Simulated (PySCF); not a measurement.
# HBr: the SCF solver's settings

Aim: find out which solver settings change the answer for HBr.

Program: PySCF 2.14.0. Level of theory: method and basis as typed in the scripts. These are calculated values, not measurements.

1 further run of the same task is left out (it didn't finish).

### Step 1. The system as given

HBr: 2 atoms, charge 0, spin multiplicity 1.

Bond lengths: H1–Br2 1.650 Å.

### Step 2. The run that the others are compared with

Contents of input.py:

```python
from pyscf import gto, scf, tdscf

mol = gto.M(
    atom='H 0 0 0; Br 0 0 1.65',
    basis='6-311++g**',
    charge=0,
    spin=0,
    verbose=4,
)
mf = scf.RHF(mol)
mf.kernel()
td = tdscf.TDA(mf)
td.nstates = 6
td.kernel()
td.analyze()
mf.dip_moment()
print('orbital energies (hartree):', mf.mo_energy[..., max(0, mol.nelec[1]-3):mol.nelec[0]+3].round(4))
```

Started as:

```
OMP_NUM_THREADS=1 python input.py
```

The log of this run is left out.

In short: E(SCF) = -2572.934269 Eh, 9 cycles, μ = 1.28 D, excitations 5.69, 5.69, 9.34, 9.34, 10.19 eV.

The bond length is a typed value, not an optimised one.

### Step 3. DIIS space off

Run 1 changes DIIS space: default → off.

input.py, as its differences from that of step 2:

```diff
@@ -10,2 +10,3 @@
 mf = scf.RHF(mol)
+mf.diis = False
 mf.kernel()
```

Started as:

```
OMP_NUM_THREADS=1 python input.py
```

What it wrote:

```text
PySCF version 2.14.0

[INPUT] verbose = 4
[INPUT] num. atoms = 2
[INPUT] num. electrons = 36
[INPUT] charge = 0
[INPUT] spin (= nelec alpha-beta = 2S) = 0
[INPUT] symmetry False subgroup None
[INPUT] Mole.unit = angstrom
[INPUT] Symbol           X                Y                Z      unit          X                Y                Z       unit  Magmom
[INPUT]  1 H      0.000000000000   0.000000000000   0.000000000000 AA    0.000000000000   0.000000000000   0.000000000000 Bohr   0.0
[INPUT]  2 Br     0.000000000000   0.000000000000   1.650000000000 AA    0.000000000000   0.000000000000   3.118048105532 Bohr   0.0

nuclear repulsion = 11.2249711407273
number of shells = 23
number of NR pGTOs = 93
number of NR cGTOs = 51
basis = 6-311++g**
ecp = {}

******** <class 'pyscf.scf.hf.RHF'> ********
method = RHF
initial guess = minao
damping factor = 0
level_shift factor = 0
DIIS disabled
SCF conv_tol = 1e-09
SCF conv_tol_grad = None
SCF max_cycles = 50
direct_scf = True
direct_scf_tol = 1e-13
Set gradient conv threshold to 3.16228e-05
Initial guess from minao.
init E= -2569.11925189363
  HOMO = -0.387115099218477  LUMO = -0.00599275351721751  gap/eV = 10.37087
cycle= 1 E= -2572.90506656405  delta_E= -3.79  |g|= 1.05  |ddm|= 0.983
  HOMO = -0.417296501931085  LUMO = 0.0157197791435022  gap/eV = 11.78297
cycle= 2 E= -2572.93071708421  delta_E= -0.0257  |g|= 0.256  |ddm|= 0.312
  HOMO = -0.429469378895392  LUMO = 0.0374682648951714  gap/eV = 12.70602
cycle= 3 E= -2572.93353796915  delta_E= -0.00282  |g|= 0.127  |ddm|= 0.112
  HOMO = -0.432531111582181  LUMO = 0.0350884922558015  gap/eV = 12.72458
cycle= 4 E= -2572.93405612286  delta_E= -0.000518  |g|= 0.0725  |ddm|= 0.0527
  HOMO = -0.428830405082279  LUMO = 0.0375457336225158  gap/eV = 12.69074
cycle= 5 E= -2572.93419517267  delta_E= -0.000139  |g|= 0.0431  |ddm|= 0.0289
  HOMO = -0.432046815561385  LUMO = 0.0368957323065817  gap/eV = 12.76058
cycle= 6 E= -2572.93424168063  delta_E= -4.65e-05  |g|= 0.0262  |ddm|= 0.0185
  HOMO = -0.430002543738412  LUMO = 0.037407803140614  gap/eV = 12.71888
cycle= 7 E= -2572.93425858609  delta_E= -1.69e-05  |g|= 0.016  |ddm|= 0.0111
  HOMO = -0.431366853840322  LUMO = 0.0371925683138461  gap/eV = 12.75015
cycle= 8 E= -2572.93426492637  delta_E= -6.34e-06  |g|= 0.00987  |ddm|= 0.00702
  HOMO = -0.430530793223979  LUMO = 0.0373439903107353  gap/eV = 12.73152
cycle= 9 E= -2572.93426732659  delta_E= -2.4e-06  |g|= 0.00608  |ddm|= 0.00429
  HOMO = -0.431060069623254  LUMO = 0.0372635593087207  gap/eV = 12.74374
cycle= 10 E= -2572.93426823922  delta_E= -9.13e-07  |g|= 0.00375  |ddm|= 0.00267
  HOMO = -0.430735573550278  LUMO = 0.0373164168309923  gap/eV = 12.73634
cycle= 11 E= -2572.9342685866  delta_E= -3.47e-07  |g|= 0.00231  |ddm|= 0.00164
  HOMO = -0.430937743939028  LUMO = 0.0372856090386595  gap/eV = 12.74101
cycle= 12 E= -2572.93426871893  delta_E= -1.32e-07  |g|= 0.00143  |ddm|= 0.00102
  HOMO = -0.430813414115132  LUMO = 0.0373051711116679  gap/eV = 12.73816
cycle= 13 E= -2572.93426876934  delta_E= -5.04e-08  |g|= 0.000882  |ddm|= 0.000627
  HOMO = -0.43089044022857  LUMO = 0.037293364318377  gap/eV = 12.73993
cycle= 14 E= -2572.93426878855  delta_E= -1.92e-08  |g|= 0.000544  |ddm|= 0.000388
  HOMO = -0.430842978439123  LUMO = 0.0373007434099213  gap/eV = 12.73884
cycle= 15 E= -2572.93426879587  delta_E= -7.32e-09  |g|= 0.000336  |ddm|= 0.000239
  HOMO = -0.4308723193854  LUMO = 0.0372962294829284  gap/eV = 12.73952
cycle= 16 E= -2572.93426879865  delta_E= -2.78e-09  |g|= 0.000207  |ddm|= 0.000148
  HOMO = -0.430854222246378  LUMO = 0.0372990308726537  gap/eV = 12.73910
cycle= 17 E= -2572.93426879973  delta_E= -1.07e-09  |g|= 0.000128  |ddm|= 9.11e-05
  HOMO = -0.430865400329608  LUMO = 0.0372973080313876  gap/eV = 12.73936
cycle= 18 E= -2572.93426880012  delta_E= -3.97e-10  |g|= 7.9e-05  |ddm|= 5.63e-05
  HOMO = -0.430858502647158  LUMO = 0.0372983739811494  gap/eV = 12.73920
cycle= 19 E= -2572.93426880028  delta_E= -1.55e-10  |g|= 4.88e-05  |ddm|= 3.47e-05
  HOMO = -0.430862761647449  LUMO = 0.0372977169974189  gap/eV = 12.73930
cycle= 20 E= -2572.93426880034  delta_E= -5.64e-11  |g|= 3.01e-05  |ddm|= 2.14e-05
  HOMO = -0.430860132996722  LUMO = 0.037298122949349  gap/eV = 12.73924
Extra cycle  E= -2572.93426880036  delta_E= -2.86e-11  |g|= 1.86e-05  |ddm|= 1.32e-05
converged SCF energy = -2572.93426880036

******** <class 'pyscf.tdscf.rhf.TDA'> for <class 'pyscf.scf.hf.RHF'> ********
nstates = 6 singlet
deg_eia_thresh = 1.000e-03
wfnsym = None
conv_tol = 1e-05
eigh lindep = 1e-12
eigh level_shift = 0
eigh max_cycle = 100

Excitation energies (eV)
[ 5.68556882  5.68556882  9.33810473  9.33810473 10.18863541 12.7706101 ]

** Singlet excitation energies and oscillator strengths **
Excited State   1:      5.68557 eV    218.07 nm  f=0.0015
      18 -> 19        0.59688
      18 -> 20        0.36743
Excited State   2:      5.68557 eV    218.07 nm  f=0.0015
      17 -> 19       -0.59688
      17 -> 20       -0.36743
Excited State   3:      9.33810 eV    132.77 nm  f=0.1264
      18 -> 19        0.37157
      18 -> 20       -0.59417
Excited State   4:      9.33810 eV    132.77 nm  f=0.1264
      17 -> 19       -0.37157
      17 -> 20        0.59417
Excited State   5:     10.18864 eV    121.69 nm  f=0.8658
      16 -> 19        0.67935
      16 -> 20        0.13032
Excited State   6:     12.77061 eV     97.09 nm  f=0.2931
      16 -> 19        0.14833
      16 -> 20       -0.67902

** Transition electric dipole moments (AU) **
state          X           Y           Z        Dip. S.      Osc.
  1         0.0304      0.0997     -0.0000      0.0109      0.0015
  2        -0.0997      0.0304      0.0000      0.0109      0.0015
  3         0.2189      0.7103     -0.0000      0.5525      0.1264
  4        -0.7103      0.2189     -0.0000      0.5525      0.1264
  5        -0.0000      0.0000      1.8624      3.4686      0.8658
  6        -0.0000      0.0000     -0.9680      0.9369      0.2931

** Transition velocity dipole moments (imaginary part, AU) **
state          X           Y           Z        Dip. S.      Osc.
  1         0.0276      0.0904     -0.0000      0.0089      0.0285
  2        -0.0904      0.0276      0.0000      0.0089      0.0285
  3         0.0633      0.2054     -0.0000      0.0462      0.0898
  4        -0.2054      0.0633     -0.0000      0.0462      0.0898
  5         0.0000      0.0000      0.5142      0.2644      0.4708
  6        -0.0000      0.0000     -0.2572      0.0662      0.0940

** Transition magnetic dipole moments (imaginary part, AU) **
state          X           Y           Z
  1        -0.5184      0.1583      0.0000
  2        -0.1583     -0.5184     -0.0000
  3         0.1894     -0.0584     -0.0000
  4         0.0584      0.1894      0.0000
  5         0.0000      0.0000      0.0000
  6         0.0000     -0.0000     -0.0000
Dipole moment(X, Y, Z, Debye):  0.00000,  0.00000, -1.27749
orbital energies (hartree): [-0.5422 -0.4309 -0.4309  0.0373  0.1058  0.3953]
```

Run time: 1.8 s. Hardware: 1 thread of Arm Neoverse V1, shared host.

Outcome: E(SCF) = -2572.934269 Eh (no change), 20 cycles, μ = 1.28 D, excitations 5.69, 5.69, 9.34, 9.34, 10.19 eV.

Spectrum from the printed roots.

excitation energy (eV) (relative intensity): 9.34 (29), 10.19 (100), 12.77 (34)

### Step 4. Smearing width 0.001 hartree

Run 2 changes smearing width: none → 0.001 hartree; step after the SCF: tda → none.

input.py, as its differences from that of step 2:

```diff
@@ -1,2 +1,2 @@
-from pyscf import gto, scf, tdscf
+from pyscf import gto, scf
 
@@ -10,7 +10,4 @@
 mf = scf.RHF(mol)
+mf = scf.addons.smearing_(mf, sigma=0.001, method='fermi')
 mf.kernel()
-td = tdscf.TDA(mf)
-td.nstates = 6
-td.kernel()
-td.analyze()
 mf.dip_moment()
```

Started as:

```
OMP_NUM_THREADS=1 python input.py
```

What it wrote:

```text
[... 20 set-up lines left out, the same as in an earlier log ...]
******** <class 'pyscf.scf.smearing.SmearingRHF'> ********
method = SmearingRHF
[... 3 set-up lines left out, the same as in an earlier log ...]
DIIS = <class 'pyscf.scf.diis.CDIIS'>
diis_start_cycle = 1
diis_space = 8
diis_damp = 0
[... 7 set-up lines left out, the same as in an earlier log ...]
init E= -2569.11925189363
    sigma = 0.001  Optimized mu = -0.228058163457  entropy = -0
    Total E(T) = -2572.90506656405  Free energy = -2572.90506656405  E0 = -2572.90506656405
cycle= 1 E= -2572.90506656405  delta_E= -3.79  |g|= 0.714  |ddm|= 0.983
    sigma = 0.001  Optimized mu = -0.375652101034  entropy = -0
    Total E(T) = -2572.93071708421  Free energy = -2572.93071708421  E0 = -2572.93071708421
cycle= 2 E= -2572.93071708421  delta_E= -0.0257  |g|= 0.197  |ddm|= 0.312
    sigma = 0.001  Optimized mu = -0.157019144356  entropy = -0
    Total E(T) = -2572.93389834622  Free energy = -2572.93389834622  E0 = -2572.93389834622
cycle= 3 E= -2572.93389834622  delta_E= -0.00318  |g|= 0.0466  |ddm|= 0.0942
    sigma = 0.001  Optimized mu = -0.20658693469  entropy = -0
    Total E(T) = -2572.9342208471  Free energy = -2572.9342208471  E0 = -2572.9342208471
cycle= 4 E= -2572.9342208471  delta_E= -0.000323  |g|= 0.0083  |ddm|= 0.0295
    sigma = 0.001  Optimized mu = -0.198970404616  entropy = -0
    Total E(T) = -2572.9342634928  Free energy = -2572.9342634928  E0 = -2572.9342634928
cycle= 5 E= -2572.9342634928  delta_E= -4.26e-05  |g|= 0.00387  |ddm|= 0.0133
    sigma = 0.001  Optimized mu = -0.200575492871  entropy = -0
    Total E(T) = -2572.93426872031  Free energy = -2572.93426872031  E0 = -2572.93426872031
cycle= 6 E= -2572.93426872031  delta_E= -5.23e-06  |g|= 0.000274  |ddm|= 0.00586
    sigma = 0.001  Optimized mu = -0.200675924596  entropy = -0
    Total E(T) = -2572.93426879729  Free energy = -2572.93426879729  E0 = -2572.93426879729
cycle= 7 E= -2572.93426879729  delta_E= -7.7e-08  |g|= 7.22e-05  |ddm|= 0.000766
    sigma = 0.001  Optimized mu = -0.200646780808  entropy = -0
    Total E(T) = -2572.93426880032  Free energy = -2572.93426880032  E0 = -2572.93426880032
cycle= 8 E= -2572.93426880032  delta_E= -3.03e-09  |g|= 1.27e-05  |ddm|= 0.000149
    sigma = 0.001  Optimized mu = -0.200657674947  entropy = -0
    Total E(T) = -2572.93426880037  Free energy = -2572.93426880037  E0 = -2572.93426880037
cycle= 9 E= -2572.93426880037  delta_E= -4.82e-11  |g|= 1.37e-06  |ddm|= 2.04e-05
    sigma = 0.001  Optimized mu = -0.200655868373  entropy = -0
    Total E(T) = -2572.93426880038  Free energy = -2572.93426880038  E0 = -2572.93426880038
Extra cycle  E= -2572.93426880038  delta_E= -5.46e-12  |g|= 6.53e-07  |ddm|= 2.1e-06
converged SCF energy = -2572.93426880038
Dipole moment(X, Y, Z, Debye):  0.00000,  0.00000, -1.27750
orbital energies (hartree): [-0.5422 -0.4309 -0.4309  0.0373  0.1058  0.3953]
```

Wall time 0.9 s (1 thread of Arm Neoverse V1, shared host).

Outcome: E(SCF) = -2572.934269 Eh (no change), 9 cycles, μ = 1.28 D.

The energy is that at the smeared occupations, without the entropy term.

### Step 5. Smearing width 0.01 hartree

Run 3 changes smearing width: none → 0.01 hartree; step after the SCF: tda → none.

input.py, as its differences from that of step 2:

```diff
@@ -1,2 +1,2 @@
-from pyscf import gto, scf, tdscf
+from pyscf import gto, scf
 
@@ -10,7 +10,4 @@
 mf = scf.RHF(mol)
+mf = scf.addons.smearing_(mf, sigma=0.01, method='fermi')
 mf.kernel()
-td = tdscf.TDA(mf)
-td.nstates = 6
-td.kernel()
-td.analyze()
 mf.dip_moment()
```

Started as:

```
OMP_NUM_THREADS=1 python input.py
```

What it wrote:

```text
[... 36 set-up lines left out, the same as in an earlier log ...]
init E= -2569.11925189363
    sigma = 0.01  Optimized mu = -0.193088471591  entropy = 6.00999349698e-07
    Total E(T) = -2572.90506655755  Free energy = -2572.90506656356  E0 = -2572.90506656055
cycle= 1 E= -2572.90506655755  delta_E= -3.79  |g|= 0.714  |ddm|= 0.983
    sigma = 0.01  Optimized mu = -0.197325547912  entropy = 5.06990440696e-08
    Total E(T) = -2572.93071708369  Free energy = -2572.9307170842  E0 = -2572.93071708395
cycle= 2 E= -2572.93071708369  delta_E= -0.0257  |g|= 0.197  |ddm|= 0.312
    sigma = 0.01  Optimized mu = -0.193139055659  entropy = 1.28230715473e-08
    Total E(T) = -2572.93389834608  Free energy = -2572.93389834621  E0 = -2572.93389834614
cycle= 3 E= -2572.93389834608  delta_E= -0.00318  |g|= 0.0466  |ddm|= 0.0942
    sigma = 0.01  Optimized mu = -0.194356392174  entropy = 9.82507073526e-09
    Total E(T) = -2572.934220847  Free energy = -2572.9342208471  E0 = -2572.93422084705
cycle= 4 E= -2572.934220847  delta_E= -0.000323  |g|= 0.0083  |ddm|= 0.0295
    sigma = 0.01  Optimized mu = -0.193207724471  entropy = 1.00181209467e-08
    Total E(T) = -2572.9342634927  Free energy = -2572.9342634928  E0 = -2572.93426349275
cycle= 5 E= -2572.9342634927  delta_E= -4.26e-05  |g|= 0.00387  |ddm|= 0.0133
    sigma = 0.01  Optimized mu = -0.193277279792  entropy = 9.43476231102e-09
    Total E(T) = -2572.93426872021  Free energy = -2572.93426872031  E0 = -2572.93426872026
cycle= 6 E= -2572.93426872021  delta_E= -5.23e-06  |g|= 0.000274  |ddm|= 0.00586
    sigma = 0.01  Optimized mu = -0.193321125081  entropy = 9.43165093997e-09
    Total E(T) = -2572.9342687972  Free energy = -2572.9342687973  E0 = -2572.93426879725
cycle= 7 E= -2572.9342687972  delta_E= -7.7e-08  |g|= 7.22e-05  |ddm|= 0.000766
    sigma = 0.01  Optimized mu = -0.193318662863  entropy = 9.43099534004e-09
    Total E(T) = -2572.93426880024  Free energy = -2572.93426880033  E0 = -2572.93426880028
cycle= 8 E= -2572.93426880024  delta_E= -3.03e-09  |g|= 1.27e-05  |ddm|= 0.000149
    sigma = 0.01  Optimized mu = -0.19332131974  entropy = 9.428765724e-09
    Total E(T) = -2572.93426880029  Free energy = -2572.93426880038  E0 = -2572.93426880033
cycle= 9 E= -2572.93426880029  delta_E= -4.96e-11  |g|= 1.37e-06  |ddm|= 2.04e-05
    sigma = 0.01  Optimized mu = -0.193321124805  entropy = 9.42887534304e-09
    Total E(T) = -2572.93426880029  Free energy = -2572.93426880038  E0 = -2572.93426880033
Extra cycle  E= -2572.93426880029  delta_E= 1.36e-12  |g|= 6.53e-07  |ddm|= 2.1e-06
converged SCF energy = -2572.93426880029
Dipole moment(X, Y, Z, Debye):  0.00000,  0.00000, -1.27750
orbital energies (hartree): [-0.5422 -0.4309 -0.4309  0.0373  0.1058  0.3953]
```

Wall time 0.91 s (1 thread of Arm Neoverse V1, shared host).

This run: E(SCF) = -2572.934269 Eh (no change), 9 cycles, μ = 1.28 D.

The energy is that at the smeared occupations, without the entropy term.

### Step 6. Convergence threshold 0.001 hartree

Run 4 changes convergence threshold: default → 0.001 hartree.

input.py, as its differences from that of step 2:

```diff
@@ -10,2 +10,3 @@
 mf = scf.RHF(mol)
+mf.conv_tol = 0.001
 mf.kernel()
```

Started as:

```
OMP_NUM_THREADS=1 python input.py
```

What it wrote:

```text
[... 29 set-up lines left out, the same as in an earlier log ...]
SCF conv_tol = 0.001
[... 4 set-up lines left out, the same as in an earlier log ...]
Set gradient conv threshold to 0.0316228
[... 1 set-up line left out, the same as in an earlier log ...]
init E= -2569.11925189363
  HOMO = -0.387115099218477  LUMO = -0.00599275351721751  gap/eV = 10.37087
cycle= 1 E= -2572.90506656405  delta_E= -3.79  |g|= 1.05  |ddm|= 0.983
  HOMO = -0.417296501931085  LUMO = 0.0157197791435022  gap/eV = 11.78297
cycle= 2 E= -2572.93071708421  delta_E= -0.0257  |g|= 0.256  |ddm|= 0.312
  HOMO = -0.427472059236376  LUMO = 0.0342727353400658  gap/eV = 12.56472
cycle= 3 E= -2572.93389834622  delta_E= -0.00318  |g|= 0.0682  |ddm|= 0.0942
  HOMO = -0.431467199848008  LUMO = 0.0358332909375318  gap/eV = 12.71589
cycle= 4 E= -2572.9342208471  delta_E= -0.000323  |g|= 0.0107  |ddm|= 0.0295
  HOMO = -0.430067496821604  LUMO = 0.0367433521850986  gap/eV = 12.70257
Extra cycle  E= -2572.9342610079  delta_E= -4.02e-05  |g|= 0.00591  |ddm|= 0.0123
converged SCF energy = -2572.9342610079

******** <class 'pyscf.tdscf.rhf.TDA'> for <class 'pyscf.scf.hf.RHF'> ********
nstates = 6 singlet
deg_eia_thresh = 1.000e-03
wfnsym = None
conv_tol = 1e-05
eigh lindep = 1e-12
eigh level_shift = 0
eigh max_cycle = 100

Excitation energies (eV)
[ 5.64931699  5.64931699  9.30841902  9.30841902 10.18083504 12.76935785]

** Singlet excitation energies and oscillator strengths **
Excited State   1:      5.64932 eV    219.47 nm  f=0.0015
      18 -> 19       -0.59794
      18 -> 20       -0.36574
Excited State   2:      5.64932 eV    219.47 nm  f=0.0015
      17 -> 19       -0.59794
      17 -> 20       -0.36574
Excited State   3:      9.30842 eV    133.20 nm  f=0.1263
      18 -> 19       -0.36987
      18 -> 20        0.59521
Excited State   4:      9.30842 eV    133.20 nm  f=0.1263
      17 -> 19        0.36987
      17 -> 20       -0.59521
Excited State   5:     10.18084 eV    121.78 nm  f=0.8653
      16 -> 19        0.67950
      16 -> 20        0.12949
Excited State   6:     12.76936 eV     97.10 nm  f=0.2911
      16 -> 19       -0.14750
      16 -> 20        0.67920

** Transition electric dipole moments (AU) **
state          X           Y           Z        Dip. S.      Osc.
  1        -0.0471     -0.0924     -0.0000      0.0108      0.0015
  2        -0.0924      0.0471      0.0000      0.0108      0.0015
  3        -0.3412     -0.6614     -0.0000      0.5539      0.1263
  4         0.6614     -0.3412     -0.0000      0.5539      0.1263
  5         0.0000     -0.0000      1.8626      3.4691      0.8653
  6         0.0000      0.0000      0.9647      0.9306      0.2911

** Transition velocity dipole moments (imaginary part, AU) **
state          X           Y           Z        Dip. S.      Osc.
  1        -0.0429     -0.0841     -0.0000      0.0089      0.0286
  2        -0.0841      0.0429      0.0000      0.0089      0.0286
  3        -0.0984     -0.1908     -0.0000      0.0461      0.0898
  4         0.1908     -0.0984     -0.0000      0.0461      0.0898
  5         0.0000     -0.0000      0.5140      0.2642      0.4707
  6         0.0000      0.0000      0.2560      0.0655      0.0931

** Transition magnetic dipole moments (imaginary part, AU) **
state          X           Y           Z
  1         0.4797     -0.2444     -0.0000
  2        -0.2444     -0.4797     -0.0000
  3        -0.1751      0.0903      0.0000
  4        -0.0903     -0.1751      0.0000
  5        -0.0000      0.0000      0.0000
  6         0.0000      0.0000      0.0000
Dipole moment(X, Y, Z, Debye):  0.00000, -0.00000, -1.29238
orbital energies (hartree): [-0.5425 -0.4301 -0.4301  0.0367  0.1053  0.3953]
```

Wall time 1.7 s (1 thread of Arm Neoverse V1, shared host).

The convergence threshold (0.001 hartree) was meant as a poor choice; here it moves the energy by under 1 mEh. Result: E(SCF) = -2572.934261 Eh, 4 cycles, μ = 1.29 D, excitations 5.65, 5.65, 9.31, 9.31, 10.18 eV.

Spectrum from the printed roots.

```json
{"excitation energy (eV)": "9.31", "relative intensity": "29"}
{"excitation energy (eV)": "10.18", "relative intensity": "100"}
{"excitation energy (eV)": "12.77", "relative intensity": "34"}
```

[end of part 1 of 2]
